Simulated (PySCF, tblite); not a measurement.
# C₅H₈Br₂OSi: geometry, infrared bands and NMR shifts

What infrared bands and NMR shifts should C₅H₈Br₂OSi (`COC[Si@H](Br)C#CCBr`) show?

Computed with tblite 0.8.0 and PySCF 2.14.0, with density-fitted response routines of our own, on a single molecule in the gas phase. Atoms are numbered from 0 throughout.

## Step 1: The molecule as given

17 atoms, charge 0, multiplicity 1; geometry from: force field or distance geometry start.

Bonds of the start (Å): C0–O1 1.41, O1–C2 1.46, C2–Si3 1.88, Si3–Br4 2.23, Si3–C5 1.88, C5–C6 1.20, C6–C7 1.47, C7–Br8 1.94, C0–H9 1.10, C0–H10 1.10, C0–H11 1.09, C2–H12 1.11, C2–H13 1.09, Si3–H14 1.48, C7–H15 1.10, C7–H16 1.09.

## Step 2: Optimising the geometry with GFN2-xTB

What the job is given:

```
{"job": {"kind": "relax", "xc": "GFN2-xTB", "basis": "xTB"}, "charge": 0, "multiplicity": 1}
C     -2.931000     2.022300    -0.923900
O     -1.976100     1.199400    -1.562500
C     -1.020700     0.655200    -0.603300
Si     0.279300    -0.505000    -1.302900
Br    -0.715700    -2.347400    -2.058600
C      1.477800    -1.056500     0.042400
C      2.242900    -1.394300     0.908000
C      3.168600    -1.809200     1.972600
Br     2.966900    -0.670400     3.531000
H     -3.621800     2.405200    -1.686800
H     -3.524900     1.448400    -0.198300
H     -2.458200     2.870600    -0.429700
H     -1.590300     0.125800     0.183500
H     -0.505200     1.498300    -0.134800
H      1.033900     0.132900    -2.403700
H      2.960100    -2.833100     2.317100
H      4.207500    -1.730000     1.659200
```

Started as:

```sh
OMP_NUM_THREADS=1 python probes_run.py task.json out
```

This one command runs all jobs of the session in turn.

Standard output:

```text
step      E/eV     max force
  0    -781.09909    1.344
  1    -781.13563    2.277
  2    -781.16250    0.889
  3    -781.17658    0.281
  4    -781.18779    0.270
  5    -781.20760    0.485
  6    -781.22233    0.433
  7    -781.23639    0.405
  8    -781.24634    0.339
  9    -781.25522    0.357
 10    -781.26164    0.241
 11    -781.26583    0.169
 12    -781.26856    0.162
 13    -781.27049    0.118
 14    -781.27242    0.146
 15    -781.27445    0.170
 16    -781.27638    0.125
 17    -781.27810    0.111
 18    -781.27969    0.096
 19    -781.28135    0.146
 20    -781.28318    0.159
 21    -781.28501    0.110
 22    -781.28654    0.094
 23    -781.28766    0.088
 24    -781.28841    0.070
 25    -781.28894    0.061
 26    -781.28942    0.062
 27    -781.28998    0.093
 28    -781.29066    0.095
 29    -781.29130    0.060
 30    -781.29175    0.048
 31    -781.29204    0.037
 32    -781.29228    0.044
 33    -781.29253    0.042
 34    -781.29277    0.038
 35    -781.29295    0.035
 36    -781.29310    0.029
 37    -781.29323    0.026
 38    -781.29334    0.025
 39    -781.29347    0.028
 40    -781.29358    0.029
 41    -781.29367    0.022
 42    -781.29373    0.018
 43    -781.29377    0.019
 44    -781.29382    0.026
 45    -781.29388    0.024
 46    -781.29393    0.021
 47    -781.29398    0.020
 48    -781.29404    0.019
 49    -781.29410    0.028
 50    -781.29418    0.026
 51    -781.29424    0.022
 52    -781.29428    0.016
 53    -781.29432    0.019
 54    -781.29437    0.021
 55    -781.29444    0.022
 56    -781.29451    0.026
 57    -781.29460    0.025
 58    -781.29472    0.038
 59    -781.29488    0.045
 60    -781.29508    0.040
 61    -781.29527    0.037
 62    -781.29547    0.031
 63    -781.29570    0.042
 64    -781.29600    0.046
 65    -781.29627    0.042
 66    -781.29642    0.032
 67    -781.29651    0.031
 68    -781.29662    0.042
 69    -781.29681    0.049
 70    -781.29707    0.043
 71    -781.29730    0.040
 72    -781.29743    0.029
 73    -781.29750    0.018
 74    -781.29757    0.020
 75    -781.29763    0.020
 76    -781.29767    0.014
 77    -781.29769    0.012
 78    -781.29772    0.018
 79    -781.29775    0.017
 80    -781.29781    0.016
 81    -781.29786    0.014
 82    -781.29790    0.018
 83    -781.29795    0.021
 84    -781.29802    0.020
 85    -781.29808    0.018
 86    -781.29812    0.009
```

The steps of the relaxation: (not every step is listed)

```csv
step,energy from step 0 (eV),largest force (eV/Å)
0,0.0000,1.3443
1,-0.0365,2.2774
2,-0.0634,0.8887
3,-0.0775,0.2814
4,-0.0887,0.2701
5,-0.1085,0.4851
6,-0.1232,0.4325
7,-0.1373,0.4049
8,-0.1472,0.3392
15,-0.1754,0.1704
22,-0.1874,0.0935
29,-0.1922,0.0604
36,-0.1940,0.0289
43,-0.1947,0.0192
50,-0.1951,0.0265
57,-0.1955,0.0250
64,-0.1969,0.0459
71,-0.1982,0.0397
78,-0.1986,0.0178
81,-0.1988,0.0140
82,-0.1988,0.0177
83,-0.1989,0.0207
84,-0.1989,0.0200
85,-0.1990,0.0179
86,-0.1990,0.0093
```

Close pairs (by a distance rule), those that changed most:

```csv
bond,before (Å),after (Å),change (Å)
O1–C2,1.459,1.413,-0.047
C7–Br8,1.941,1.979,+0.039
Si3–C5,1.884,1.847,-0.037
C6–C7,1.471,1.434,-0.036
Si3–H14,1.479,1.452,-0.027
C2–Si3,1.878,1.898,+0.020
C0–O1,1.413,1.403,-0.010
C0–H9,1.098,1.088,-0.010
```

The next job starts from the end point, and lists it.

## Step 3: Harmonic vibrations with GFN2-xTB

What the job is given:

```
{"job": {"kind": "ir", "xc": "GFN2-xTB", "basis": "xTB"}, "charge": 0, "multiplicity": 1}
C     -2.885979     1.997257    -1.077310
O     -1.799857     1.194864    -1.457145
C     -1.070987     0.671755    -0.366020
Si     0.244756    -0.424914    -1.183823
Br    -0.730200    -2.298600    -1.880409
C      1.479848    -0.957390     0.081924
C      2.271642    -1.390253     0.881628
C      3.197314    -1.846756     1.877413
Br     3.141045    -0.680580     3.475700
H     -3.366275     2.328685    -1.995440
H     -3.603200     1.429354    -0.472458
H     -2.549456     2.867715    -0.500456
H     -1.731899     0.107941     0.308456
H     -0.625196     1.481518     0.228208
H      0.853732     0.193856    -2.347918
H      2.942876    -2.849225     2.223473
H      4.224838    -1.813197     1.513616
```

Standard output:

```text
mode    cm-1     km/mol
  1       8.7      9.09
  2      24.8      1.42
  3      32.9      2.73
  4      53.4      2.16
  5      69.6      3.17
  6      87.4      2.81
  7     137.1      0.27
  8     183.6     18.29
  9     223.4      0.57
 10     229.1     33.75
 11     238.3     19.63
 12     307.6      3.60
 13     358.2     24.60
 14     376.0      6.98
 15     419.2     22.94
 16     564.3     21.22
 17     581.6     15.57
 18     635.7    144.20
 19     637.2    347.12
 20     782.9     77.99
 21     812.2     90.15
 22     847.0      0.29
 23     975.9     37.53
 24    1101.3      0.14
 25    1102.1     10.85
 26    1109.2    102.67
 27    1136.1      0.88
 28    1156.6      6.40
 29    1191.6     66.17
 30    1192.2     21.19
 31    1299.5      5.03
 32    1385.6      3.75
 33    1408.7      3.39
 34    1467.7      5.54
 35    1486.6      8.88
 36    1493.4      1.49
 37    2308.1    122.74
 38    2348.9    212.82
 39    2846.3     70.90
 40    2882.4     44.05
 41    2903.9     52.51
 42    2926.4     50.29
 43    2975.7      0.19
 44    2976.7      1.32
 45    3033.9     20.84
```

The strongest bands and the atoms that carry them (share of the mass-weighted mode):

```csv
cm⁻¹,km/mol,atoms
636,144.2,H14 79 %
637,347.1,"H14 58 %, Si3 27 %"
783,78.0,"C2 47 %, Si3 28 %, H13 12 %"
812,90.2,"H12 36 %, H13 31 %, C2 23 %"
1109,102.7,"O1 51 %, C0 24 %, C2 15 %"
2308,122.7,"C6 52 %, C5 47 %"
2349,212.8,H14 97 %
2846,70.9,"H12 54 %, H13 37 %"
```

## Step 4: Nuclear shieldings: PBE0/pcSseg-1

Same as in step 3 but for these lines:

```diff
@@ -1,2 +1,2 @@
-{"job": {"kind": "ir", "xc": "GFN2-xTB", "basis": "xTB"}, "charge": 0, "multiplicity": 1}
+{"job": {"kind": "nmr", "xc": "PBE0", "basis": "pcSseg-1"}, "charge": 0, "multiplicity": 1}
 C     -2.885979     1.997257    -1.077310
```

With the program's defaults for keys left out, this is: GIAO PBE0/pcSseg-1 NMR shielding, non-relativistic, gas phase.

Standard output:

```text
coarse grid: 71936 points
cycle   1  E = -5706.6278460539  dE = -1.405e+00  |g| = 1.126e+00  |ddm| = 4.248e+00
cycle   2  E = -5706.5708469883  dE =  5.700e-02  |g| = 9.527e-01  |ddm| = 1.457e+00
cycle   3  E = -5706.6939629636  dE = -1.231e-01  |g| = 3.960e-01  |ddm| = 1.047e+00
cycle   4  E = -5706.7210531653  dE = -2.709e-02  |g| = 1.354e-01  |ddm| = 3.244e-01
cycle   5  E = -5706.7249354393  dE = -3.882e-03  |g| = 4.931e-02  |ddm| = 1.294e-01
cycle   6  E = -5706.7254558641  dE = -5.204e-04  |g| = 8.643e-03  |ddm| = 3.878e-02
cycle   7  E = -5706.7254719601  dE = -1.610e-05  |g| = 1.595e-03  |ddm| = 9.644e-03
cycle   8  E = -5706.7254725122  dE = -5.521e-07  |g| = 3.586e-04  |ddm| = 2.162e-03
final grid: 148304 points
cycle   9  E = -5706.7254770700  dE = -2.778e-08  |g| = 4.160e-04  |ddm| = 2.919e-03
cycle  10  E = -5706.7254770231  dE =  4.690e-08  |g| = 5.970e-04  |ddm| = 1.005e-03
cycle  11  E = -5706.7254770981  dE = -7.500e-08  |g| = 1.727e-04  |ddm| = 5.802e-04
cycle  12  E = -5706.7254771052  dE = -7.049e-09  |g| = 1.640e-05  |ddm| = 1.350e-04
cycle  13  E = -5706.7254771052  dE = -5.275e-11  |g| = 3.223e-06  |ddm| = 1.743e-05
converged SCF energy = -5706.7254771052

GIAO shielding tensors (ppm)
atom      isotropic    diamagn.    paramagn.     s11        s22        s33       span
  0 C      121.933     242.334    -120.401     89.734     91.999    184.066     94.332
  1 O      333.668     396.968     -63.300    317.080    329.624    354.301     37.221
  2 C      115.898     255.235    -139.337     87.063     95.147    165.484     78.422
  3 Si     371.069     879.516    -508.447    316.613    387.672    408.923     92.310
  4 Br    2653.459    3124.966    -471.507   2499.457   2583.130   2877.790    378.333
  5 C       90.923     259.006    -168.083      8.071     21.165    243.534    235.463
  6 C       73.081     271.604    -198.523    -29.231    -13.992    262.465    291.695
  7 C      156.152     250.141     -93.989    134.757    155.692    178.005     43.249
  8 Br    2081.936    3123.802   -1041.866   1360.891   1831.538   3053.380   1692.489
  9 H       27.747      26.673       1.074     23.587     24.889     34.765     11.178
 10 H       28.420      27.989       0.431     24.482     26.273     34.505     10.023
 11 H       28.410      28.138       0.272     24.625     25.906     34.699     10.073
 12 H       28.344      33.843      -5.499     25.424     28.196     31.411      5.987
 13 H       28.198      34.102      -5.904     24.240     28.080     32.274      8.034
 14 H       26.363      27.980      -1.617     23.050     23.785     32.256      9.206
 15 H       27.523      27.873      -0.350     20.511     27.347     34.710     14.199
 16 H       27.560      26.899       0.661     20.374     27.317     34.988     14.614
```

Run time: 63 s. Hardware: 1 thread of Arm Neoverse V2, shared host; peak memory 1.1 GiB.

Shifts follow as δ = σ(reference) − σ, with reference shieldings (ppm) from runs at the same level and on the same kind of geometry: 1H TMS 31.72, 13C TMS 186.9, 29Si TMS 349.2, 17O H2O 336.1, 79Br HBr 2622. The references are single molecules in the gas phase, so shifts against H2O, NH3, PH3, H3PO4 or CFCl3 are not on the usual liquid scales and can be off by tens of ppm. Atoms listed in one row are averaged.

```csv
atoms,environment,σ (ppm),δ (ppm),δ scaled to CDCl3
C6,alkyne carbon,73.1,113.8,109.2
C5,alkyne carbon,90.9,96.0,91.8
C2,sp3 CH2 bonded to O and Si,115.9,71.0,67.4
C0,methyl carbon bonded to O,121.9,65.0,61.5
C7,propargylic sp3 CH2 bonded to Br,156.2,30.8,13.3
H14,"hydrogen on a silicon bonded to 2 C, Br",26.36,5.35,–
H15,hydrogen on a propargylic sp3 CH2 bonded to Br,27.52,4.19,4.06
H16,hydrogen on a propargylic sp3 CH2 bonded to Br,27.56,4.16,4.02
"H9, H10, H11",hydrogen on a methyl carbon bonded to O,28.19,3.52,3.43
H13,hydrogen on an sp3 CH2 bonded to O and Si,28.20,3.52,3.42
H12,hydrogen on an sp3 CH2 bonded to O and Si,28.34,3.37,3.29
O1,ether oxygen,333.7,2.4,–
Si3,"silicon bonded to 2 C, Br, H",371.1,-21.9,–
Br8,bromine bonded to C,2082,540,–
Br4,bromine bonded to Si,2653,-31,–
```

The scaled column applies a straight-line fit of computed shieldings to shifts measured in CDCl3, with any fitted terms for Cl, Br or S neighbours (root-mean-square error 0.16 ppm for H, 1.9 ppm for C).

Charges from the same density, by scheme (e):

```csv
atoms,Mulliken,IAO,Hirshfeld,ESP fit
C0,-0.02,-0.20,-0.04,-0.25
O1,-0.53,-0.39,-0.14,-0.31
C2,-0.24,-0.34,-0.09,0.19
Si3,0.92,0.91,0.37,0.11
Br4,-0.37,-0.26,-0.12,-0.13
C5,-0.39,-0.36,-0.17,-0.25
C6,0.08,0.00,-0.03,0.25
C7,-0.21,-0.30,-0.03,-0.72
Br8,-0.15,-0.05,-0.05,-0.03
```

Mayer bond orders: C0–O1 0.93, O1–C2 0.88, C2–Si3 0.90, Si3–Br4 0.94, Si3–C5 0.96, C5–C6 2.48, C6–C7 1.06, C7–Br8 1.05.

## Step 5: Outcome

| quantity | value |
| --- | --- |
| strongest single infrared mode (GFN2-xTB) | 637 cm⁻¹, 347 km/mol |
| zero-point energy (GFN2-xTB) | 71.9 kcal/mol |
| 13C shifts against TMS (PBE0/pcSseg-1) | 113.8, 96.0, 71.0, 65.0, 30.8 ppm |
| 1H shifts against TMS (PBE0/pcSseg-1, means over atoms taken as alike) | 5.35, 4.19, 4.16, 3.52, 3.52, 3.37 ppm |
| 17O shifts against H2O (PBE0/pcSseg-1) | 2.4 ppm |
| 29Si shifts against TMS (PBE0/pcSseg-1) | -21.9 ppm |
| 79Br shifts against HBr (PBE0/pcSseg-1) | 540, -31 ppm |

Over 86 steps the energy fell by 0.199 eV; of the close pairs, O1–C2 changed most, 1.459 to 1.413 Å. No mode is imaginary among the 45: a minimum at this level. Unscaled tight-binding wavenumbers are off by several per cent, some by more. Its intensities can rank the bands wrongly. C7 stands next to heavy halogen, whose spin-orbit shielding this run leaves out, so the computed shift lies too far downfield, most of all for carbon beside Br or I. At PBE0/pcSseg-1: The widest tensor belongs to Br8: span 1692 ppm, with a paramagnetic part of -1042 ppm. Spin-orbit coupling is left out, which matters for shieldings and couplings at and beside the heavy atoms.
